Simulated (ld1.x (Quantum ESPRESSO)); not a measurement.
# Tb, PAW: a sweep of the rcutus of the f waves, part 2 of 4

One potential is built and tested. Then the rcutus of the f waves is changed, to learn what it costs or gains.

ld1.x (Quantum ESPRESSO) 7.5; first potential PBE, fully relativistic. The steps go on from the part before.

## (3) Configuration tests

File Tb.test.in:

```
 &input
   title='Tb', zed=65., rel=2, dft='PBE', iswitch=2,
   config='[Xe] 4f9 5d0 6s2 6p0', rel_dist='average'
 /
 &test
   file_pseudo='Tb.UPF', nconf=8,
   configts(1)='4f9 5s2 5p6 5d0 6s2 6p0',
   configts(2)='4f9 5s2 5p6 5d0 6s1 6p0',
   configts(3)='4f9 5s2 5p6 5d0 6s0 6p0',
   configts(4)='4f8 5s2 5p6 5d0 6s0 6p0',
   configts(5)='4f9 5s1 5p6 5d0 6s2 6p0',
   configts(6)='4f9 5s2 5p5 5d0 6s2 6p0',
   configts(7)='4f8 5s2 5p6 5d1 6s1 6p0',
   configts(8)='4f8 5s2 5p6 5d1 6s2 6p0'
 /
```

Run with:

```
$ ld1.x < Tb.test.in > Tb.test.out
```

Tb.test.out, the pseudopotential blocks, each with the warnings that came before it:

```text
     ---------------------- Testing the pseudopotential ----------------------

     Tb
     dirac relativistic calculation

     atomic number is 65.00   valence charge is 19.00
     dft =SLA  PW   PBX  PBC   lsd =0 sic =0 latt =0  beta=0.20 tr2=1.0E-14
     mesh =1263 r(mesh) =  99.54529 xmin = -7.00 dx = 0.01250

     n l  j  nl             e AE (Ry)       e PS (Ry)    De AE-PS (Ry)
     4 3 2.5 4F   1( 3.86)       -0.25484       -0.25484        0.00000
     4 3 3.5 4F   1( 5.14)       -0.19722       -0.19722        0.00000
     1 0 0.5 5S   1( 2.00)       -3.48407       -3.48407        0.00000
     2 1 0.5 5P   1( 2.00)       -2.05184       -2.05184        0.00000
     2 1 1.5 5P   1( 4.00)       -1.73082       -1.73082        0.00000
     3 2 1.5 5D   1( 0.00)       -0.10417       -0.10417       -0.00000
     3 2 2.5 5D   1( 0.00)       -0.09050       -0.09050        0.00000
     2 0 0.5 6S   1( 2.00)       -0.27237       -0.27237        0.00000
     3 1 0.5 6P   1( 0.00)       -0.09705       -0.09705       -0.00000
     3 1 1.5 6P   1( 0.00)       -0.08189       -0.08189        0.00000

     eps = 8.7E-16  iter =  4

     Etot =  -23437.751524 Ry,  -11718.875762 Ha, -318886.854735 eV
     Etotps =  -731.225341 Ry,    -365.612671 Ha,   -9948.827597 eV

     Ekin =     496.298525 Ry,     248.149263 Ha,    6752.485432 eV
     Encl =    -957.469590 Ry,    -478.734795 Ha,  -13027.037417 eV
     Ehrt =     244.421724 Ry,     122.210862 Ha,    3325.526967 eV
     Ecxc =    -514.476000 Ry,    -257.238000 Ha,   -6999.802579 eV
     (Ecc =     -65.954772 Ry,     -32.977386 Ha,    -897.360384 eV)

     ---------------------- End of pseudopotential test ----------------------

     ---------------------- Testing the pseudopotential ----------------------

     Tb
     [...]
     n l  j  nl             e AE (Ry)       e PS (Ry)    De AE-PS (Ry)
     4 3 2.5 4F   1( 3.86)       -0.72108       -0.72064       -0.00044
     4 3 3.5 4F   1( 5.14)       -0.66334       -0.66293       -0.00041
     1 0 0.5 5S   1( 2.00)       -3.95513       -3.95558        0.00045
     2 1 0.5 5P   1( 2.00)       -2.52227       -2.52265        0.00038
     2 1 1.5 5P   1( 4.00)       -2.20043       -2.20083        0.00040
     3 2 1.5 5D   1( 0.00)       -0.52262       -0.52285        0.00023
     3 2 2.5 5D   1( 0.00)       -0.50384       -0.50409        0.00024
     2 0 0.5 6S   1( 1.00)       -0.64217       -0.64223        0.00006
     3 1 0.5 6P   1( 0.00)       -0.41585       -0.42342        0.00756  !
     3 1 1.5 6P   1( 0.00)       -0.38899       -0.38945        0.00045

     eps = 3.2E-15  iter = 14

     Etot =  -23437.298361 Ry,  -11718.649180 Ha, -318880.689129 eV
     Etotps =  -730.772157 Ry,    -365.386078 Ha,   -9942.661710 eV
     dEtot_ae =       0.453164 Ry
     dEtot_ps =       0.453184 Ry,   Delta E=      -0.000021 Ry

     [...]
     ---------------------- End of pseudopotential test ----------------------

     ---------------------- Testing the pseudopotential ----------------------

     Tb
     [...]
     n l  j  nl             e AE (Ry)       e PS (Ry)    De AE-PS (Ry)
     4 3 2.5 4F   1( 3.86)       -1.26762       -1.26752       -0.00009
     4 3 3.5 4F   1( 5.14)       -1.20970       -1.20967       -0.00003
     1 0 0.5 5S   1( 2.00)       -4.50736       -4.50928        0.00192
     2 1 0.5 5P   1( 2.00)       -3.07168       -3.07288        0.00120
     2 1 1.5 5P   1( 4.00)       -2.74750       -2.74890        0.00140
     3 2 1.5 5D   1( 0.00)       -1.01220       -1.01335        0.00115
     3 2 2.5 5D   1( 0.00)       -0.98890       -0.99023        0.00134
     2 0 0.5 6S   1( 0.00)       -1.05311       -1.05339        0.00028
     3 1 0.5 6P   1( 0.00)       -0.76901       -0.81763        0.04861  !
     3 1 1.5 6P   1( 0.00)       -0.72698       -0.73083        0.00385

     eps = 4.7E-15  iter = 11

     Etot =  -23436.451343 Ry,  -11718.225671 Ha, -318869.164862 eV
     Etotps =  -729.925005 Ry,    -364.962502 Ha,   -9931.135619 eV
     dEtot_ae =       1.300182 Ry
     dEtot_ps =       1.300336 Ry,   Delta E=      -0.000155 Ry

     [...]
     ---------------------- End of pseudopotential test ----------------------

     Warning: n=1, l=0 expected 0 nodes, found 1
     Warning: n=2, l=1 expected 0 nodes, found 1
     Warning: n=3, l=1 expected 1 nodes, found 2
     Warning: n=4, l=3 expected 0 nodes, found 1
     ---------------------- Testing the pseudopotential ----------------------

     Tb
     [...]
     n l  j  nl             e AE (Ry)       e PS (Ry)    De AE-PS (Ry)
     4 3 2.5 4F   1( 3.43)       -2.54734       -2.65790        0.11056  !
     4 3 3.5 4F   1( 4.57)       -2.48474       -2.59381        0.10907  !
     1 0 0.5 5S   1( 2.00)       -5.61332       -5.66090        0.04758  !
     2 1 0.5 5P   1( 2.00)       -4.12464       -4.15060        0.02596  !
     2 1 1.5 5P   1( 4.00)       -3.76966       -3.79304        0.02338  !
     3 2 1.5 5D   1( 0.00)       -1.84018       -1.86297        0.02279  !
     3 2 2.5 5D   1( 0.00)       -1.80623       -1.83158        0.02535  !
     2 0 0.5 6S   1( 0.00)       -1.67625       -1.67838        0.00213
     3 1 0.5 6P   1( 0.00)       -1.31568       -1.71039        0.39471  !
     3 1 1.5 6P   1( 0.00)       -1.25256       -1.29881        0.04624  !

     eps = 5.0E-15  iter = 16

     Etot =  -23434.597325 Ry,  -11717.298662 Ha, -318843.939659 eV
     Etotps =  -728.026260 Ry,    -364.013130 Ha,   -9905.301874 eV
     dEtot_ae =       3.154200 Ry
     dEtot_ps =       3.199082 Ry,   Delta E=      -0.044882 Ry

     [...]
     ---------------------- End of pseudopotential test ----------------------

     ---------------------- Testing the pseudopotential ----------------------

     Tb
     [...]
     n l  j  nl             e AE (Ry)       e PS (Ry)    De AE-PS (Ry)
     4 3 2.5 4F   1( 3.86)       -1.15152       -1.17788        0.02636  !
     4 3 3.5 4F   1( 5.14)       -1.09238       -1.11865        0.02628  !
     1 0 0.5 5S   1( 1.00)       -4.35659       -4.37869        0.02210  !
     2 1 0.5 5P   1( 2.00)       -2.89231       -2.90384        0.01153  !
     2 1 1.5 5P   1( 4.00)       -2.55128       -2.56412        0.01283  !
     3 2 1.5 5D   1( 0.00)       -0.73733       -0.74742        0.01010  !
     3 2 2.5 5D   1( 0.00)       -0.71114       -0.72309        0.01195  !
     2 0 0.5 6S   1( 2.00)       -0.75854       -0.75966        0.00112
     3 1 0.5 6P   1( 0.00)       -0.49462       -0.59415        0.09953  !
     3 1 1.5 6P   1( 0.00)       -0.45967       -0.46864        0.00897  !

     eps = 9.9E-15  iter = 13

     Etot =  -23433.843241 Ry,  -11716.921620 Ha, -318833.679829 eV
     Etotps =  -727.306854 Ry,    -363.653427 Ha,   -9895.513860 eV
     dEtot_ae =       3.908283 Ry
     dEtot_ps =       3.918487 Ry,   Delta E=      -0.010204 Ry

     [...]
     ---------------------- End of pseudopotential test ----------------------

     ---------------------- Testing the pseudopotential ----------------------

     Tb
     [...]
     n l  j  nl             e AE (Ry)       e PS (Ry)    De AE-PS (Ry)
     4 3 2.5 4F   1( 3.86)       -1.08483       -1.09405        0.00922  !
     4 3 3.5 4F   1( 5.14)       -1.02614       -1.03545        0.00931  !
     1 0 0.5 5S   1( 2.00)       -4.30819       -4.31947        0.01128  !
     2 1 0.5 5P   1( 1.67)       -2.85066       -2.85787        0.00721  !
     2 1 1.5 5P   1( 3.33)       -2.51357       -2.52113        0.00756  !
     3 2 1.5 5D   1( 0.00)       -0.72069       -0.72574        0.00505  !
     3 2 2.5 5D   1( 0.00)       -0.69555       -0.70116        0.00562  !
     2 0 0.5 6S   1( 2.00)       -0.75535       -0.75595        0.00060
     3 1 0.5 6P   1( 0.00)       -0.49353       -0.58497        0.09144  !
     3 1 1.5 6P   1( 0.00)       -0.45881       -0.46551        0.00670  !

     eps = 5.5E-15  iter = 20

     Etot =  -23435.530179 Ry,  -11717.765090 Ha, -318856.631792 eV
     Etotps =  -729.000431 Ry,    -364.500215 Ha,   -9918.556146 eV
     dEtot_ae =       2.221345 Ry
     dEtot_ps =       2.224911 Ry,   Delta E=      -0.003565 Ry

     [...]
     ---------------------- End of pseudopotential test ----------------------

     ---------------------- Testing the pseudopotential ----------------------

     Tb
     [...]
     n l  j  nl             e AE (Ry)       e PS (Ry)    De AE-PS (Ry)
     4 3 2.5 4F   1( 3.43)       -1.16236       -1.24299        0.08063  !
     4 3 3.5 4F   1( 4.57)       -1.10023       -1.17945        0.07922  !
     1 0 0.5 5S   1( 2.00)       -4.23204       -4.25425        0.02220  !
     2 1 0.5 5P   1( 2.00)       -2.76104       -2.77471        0.01367  !
     2 1 1.5 5P   1( 4.00)       -2.41822       -2.42871        0.01049  !
     3 2 1.5 5D   1( 0.40)       -0.62713       -0.63267        0.00555  !
     3 2 2.5 5D   1( 0.60)       -0.60322       -0.60869        0.00547  !
     2 0 0.5 6S   1( 1.00)       -0.69106       -0.69044       -0.00062
     3 1 0.5 6P   1( 0.00)       -0.44597       -0.54667        0.10070  !
     3 1 1.5 6P   1( 0.00)       -0.41562       -0.41973        0.00411

     eps = 7.0E-15  iter = 14

     Etot =  -23436.959086 Ry,  -11718.479543 Ha, -318876.073064 eV
     Etotps =  -730.402425 Ry,    -365.201213 Ha,   -9937.631254 eV
     dEtot_ae =       0.792438 Ry
     dEtot_ps =       0.822916 Ry,   Delta E=      -0.030478 Ry

     [...]
     ---------------------- End of pseudopotential test ----------------------
```

1 test gave no usable energy difference (4f8 5s2 5p6 5d1 6s2 6p0); the test run stopped with "negative rho".

Energies count from the reference configuration 4f9 5s2 5p6 5d0 6s2 6p0; the error is all-electron less pseudo. A star marks tests that logged a warning.

```csv
valence configuration,charge,ΔE all-electron (eV),error AE − PS (meV)
4f9 5s2 5p6 5d0 6s1 6p0,+1,6.166,-0.3
4f9 5s2 5p6 5d0 6s0 6p0,+2,17.690,-2.1
4f8 5s2 5p6 5d0 6s0 6p0 *,+3,42.915,-611
4f9 5s1 5p6 5d0 6s2 6p0,+1,53.175,-139
4f9 5s2 5p5 5d0 6s2 6p0,+1,30.223,-49
4f8 5s2 5p6 5d1 6s1 6p0,+1,10.782,-415
```

## (4) Logarithmic derivatives

Taken from the files of the generation run. The phase is arctan(r·u′/u) with u = r·R, unwrapped, with energies in Ry. A pole is an energy at which the radial function vanishes at the test radius. The pseudo phase is shifted by a multiple of π to meet the all-electron one at the reference energy. Levels narrower than the energy grid can be missing from the poles. The last column is the largest difference on the grid between −1 and +1 Ry.

| channel | radius (bohr) | reference (Ry) | poles AE | poles PS | window around the reference with phases within 0.05 rad (Ry) | largest difference near zero (rad) |
| --- | --- | --- | --- | --- | --- | --- |
| s | 2.84 | -0.27 | -3.42, 2.88 | -3.42 | below 3.2 | 0.007 |
| p1/2 | 2.84 | -0.10 | -1.90, 4.00 | -1.89, -0.25, 0.95 | -0.2 to 0.1 | 3.258 |
| p3/2 | 2.84 | -0.08 | -1.52, 4.43 | -1.51, -0.80, 3.00 | -0.7 to 0.6 | 3.263 |
| d3/2 | 2.84 | -0.10 | 0.81 | 0.81 | below 2.9 | 0.000 |
| d5/2 | 2.84 | -0.09 | 0.87 | 0.87 | below 3.0 | 0.000 |
| f5/2 | 2.84 | -0.25 | -0.22, 3.78 | -0.22, 3.79 | the whole range | 0.007 |
| f7/2 | 2.84 | -0.20 | -0.16, 3.80 | -0.16, 3.81 | the whole range | 0.007 |

Phases (rad) along the scan:

```csv
E (Ry),p3/2 AE,p3/2 PS,f5/2 AE,f5/2 PS
-5.00,1.398,4.544,1.424,1.424
-4.48,1.385,4.532,1.417,1.417
-3.96,1.368,4.516,1.408,1.409
-3.44,1.344,4.494,1.399,1.399
-2.92,1.304,4.457,1.387,1.387
-2.40,1.206,4.366,1.372,1.373
-1.88,-0.197,2.991,1.353,1.354
-1.36,-1.650,1.503,1.327,1.328
-0.84,-1.772,1.491,1.284,1.285
-0.32,-1.860,-1.863,0.886,0.888
0.20,-1.984,-1.989,-1.895,-1.892
0.72,-2.242,-2.339,-2.039,-2.034
1.24,-3.009,-3.651,-2.362,-2.351
1.76,-4.027,-4.399,-3.395,-3.374
2.28,-4.393,-4.597,-4.263,-4.260
2.80,-4.538,-4.688,-4.527,-4.527
3.32,-4.617,-4.745,-4.646,-4.645
3.84,-4.668,-4.791,-4.720,-4.718
4.36,-4.707,-4.833,-4.782,-4.776
4.88,-4.740,-4.878,-4.847,-4.833
```

(Part 2 of 4 ends here.)

Timing: 10 timed runs behind this needed 2.9 to 3.9 s of wall time each (median 3.8 s), on one thread (processor not recorded).
